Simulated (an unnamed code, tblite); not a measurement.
**WO(OMe)4 (C4H12O5W): rung by rung**

One table from this session's results is given with a row withheld; the runs are named, their logs left out.

The runs use the unnamed code, Gaussian basis; as each input shows.

Plan: GFN1-xTB, GFN2-xTB, PBE-D4/def2-TZVP, r2SCAN-D4/def2-TZVP, r2SCAN0-D4/def2-TZVP, HSE06-D4/def2-TZVP, PBE-D4/def2-SVP, PBE0-D4/def2-SVP, MP2/def2-SVP, RPA/def2-SVP.

2 further runs of the same task are left out: 2 set aside as unsound or not needed. Runs told in other sessions of the task aren't counted.

## The geometry

The singlet was relaxed beforehand with PBE-D4/def2-SVP.

22 atoms, charge 0, spin multiplicity 1.

Bond lengths: W1–O2 1.721 Å, W1–O3 1.915 Å, W1–O8 1.934 Å, W1–O13 1.915 Å, W1–O18 1.934 Å, O3–C4 1.403 Å, C4–H5 1.115 Å, C4–H6 1.111 Å, C4–H7 1.115 Å, O8–C9 1.409 Å, C9–H10 1.114 Å, C9–H11 1.111 Å, C9–H12 1.113 Å, O13–C14 1.403 Å, C14–H15 1.115 Å, C14–H16 1.111 Å, C14–H17 1.114 Å, O18–C19 1.409 Å and more. Angles: O2–W1–O3 100.4°, O2–W1–O8 114.0°, O2–W1–O13 100.4°, O2–W1–O18 114.0°, O3–W1–O8 84.6°, O3–W1–O13 159.3°, O3–W1–O18 87.0°, O8–W1–O13 87.0°, O8–W1–O18 132.0°, O13–W1–O18 84.6°, W1–O3–C4 132.0°, O3–C4–H5 111.7°, O3–C4–H6 109.6°, O3–C4–H7 109.8°, H5–C4–H6 108.4°, H5–C4–H7 108.2°, H6–C4–H7 109.0°, W1–O8–C9 131.5° and more.

Formally the metal is d0. W takes a core potential in the def2 sets. No spin-orbit coupling is included.

PBE0-D4/def2-TZVP was run before; its log isn't repeated, and its numbers join the tables.

The first run:

Tight binding, by tblite at 300 K electronic temperature and without a spin-polarisation term:

```python
tblite.interface.Calculator('GFN1-xTB', numbers, positions, charge=0, uhf=0).singlepoint()
```

Tight binding, by tblite at 300 K electronic temperature and without a spin-polarisation term:

```python
tblite.interface.Calculator('GFN2-xTB', numbers, positions, charge=0, uhf=0).singlepoint()
```

start.molden holds the orbitals of an earlier run on this state, given as this run's starting guess.

in.yaml reads:

```yaml
crystal:
  periodic: [false, false, false]
  atoms:
    - {symbol: W, position_ang: [-0.012292, 0.002784, 0.916756]}
    - {symbol: O, position_ang: [-0.034578, 0.008614, 2.638082]}
    - {symbol: O, position_ang: [1.823681, -0.437094, 0.597835]}
    - {symbol: C, position_ang: [2.630121, -0.327433, -0.544409]}
    - {symbol: H, position_ang: [2.264222, -0.978851, -1.372448]}
    - {symbol: H, position_ang: [3.670552, -0.627297, -0.297179]}
    - {symbol: H, position_ang: [2.632216, 0.726933, -0.905574]}
    - {symbol: O, position_ang: [0.449222, 1.707848, 0.130143]}
    - {symbol: C, position_ang: [-0.193277, 2.960864, 0.174396]}
    - {symbol: H, position_ang: [-1.299104, 2.847696, 0.244743]}
    - {symbol: H, position_ang: [0.051536, 3.536566, -0.744305]}
    - {symbol: H, position_ang: [0.148948, 3.546377, 1.056791]}
    - {symbol: O, position_ang: [-1.839341, 0.440348, 0.547427]}
    - {symbol: C, position_ang: [-2.614961, 0.324234, -0.615329]}
    - {symbol: H, position_ang: [-2.226351, 0.970196, -1.437254]}
    - {symbol: H, position_ang: [-3.661349, 0.626419, -0.397948]}
    - {symbol: H, position_ang: [-2.608356, -0.732331, -0.969863]}
    - {symbol: O, position_ang: [-0.452902, -1.707654, 0.129915]}
    - {symbol: C, position_ang: [0.188510, -2.960121, 0.198562]}
    - {symbol: H, position_ang: [1.292097, -2.846160, 0.296832]}
    - {symbol: H, position_ang: [-0.032260, -3.541650, -0.722551]}
    - {symbol: H, position_ang: [-0.176325, -3.540289, 1.075387]}
basis:
  gaussian: {orbitals: def2-TZVP, initial_orbitals: start.molden}
hamiltonian: {xc: pbe, dispersion: d4}
scf: {omitted_lower_state_checks: [starts]}
output: {orbitals: {seedname: orbitals}}
```

Launch:

```
$ dft run in.yaml --threads 4 --pin off --events-out ev --progress --plain --max-ram 6963MiB
```

Among the steps run: PBE-D4/def2-TZVP; r2SCAN-D4/def2-TZVP; r2SCAN0-D4/def2-TZVP; HSE06-D4/def2-TZVP; PBE-D4/def2-SVP; PBE0-D4/def2-SVP; MP2/def2-SVP; RPA/def2-SVP.

One of the session's tables, all rows but one given; the rest of the session is left out.

```
               level  HOMO (eV)  LUMO (eV)  gap (eV)
     PBE-D4/def2-SVP      -6.36      -2.75      3.61
    PBE-D4/def2-TZVP      -6.46      -2.82      3.64
 r2SCAN-D4/def2-TZVP      -6.80      -2.81      3.99
    PBE0-D4/def2-SVP      -7.96      -2.16      5.80
   PBE0-D4/def2-TZVP      -8.01      -2.16      5.85
r2SCAN0-D4/def2-TZVP          ?          ?         ?
  HSE06-D4/def2-TZVP      -7.60      -2.53      5.07
```

**Question.** Estimate the row for r2SCAN0-D4/def2-TZVP.

The run gave: HOMO (eV): -8.26; LUMO (eV): -2.14; gap (eV): 6.12. In the column «HOMO (eV)» it is the lowest.

Cost (inputs of 22 atoms), wall time on Arm Neoverse V2. For example: PBE-D4/def2-SVP single point in the unnamed code, 3.6 s on 4 threads; PBE0-D4/def2-SVP single point in the unnamed code, 6 s on 4 threads; PBE-D4/def2-TZVP single point in the unnamed code, 6.5 s on 4 threads; r2SCAN-D4/def2-TZVP single point in the unnamed code, 12 s on 4 threads; r2SCAN0-D4/def2-TZVP single point in the unnamed code, 25 s on 4 threads. Each time covers all that its run computed. The hosts were shared, so the times are rough. The unnamed code was a development build.
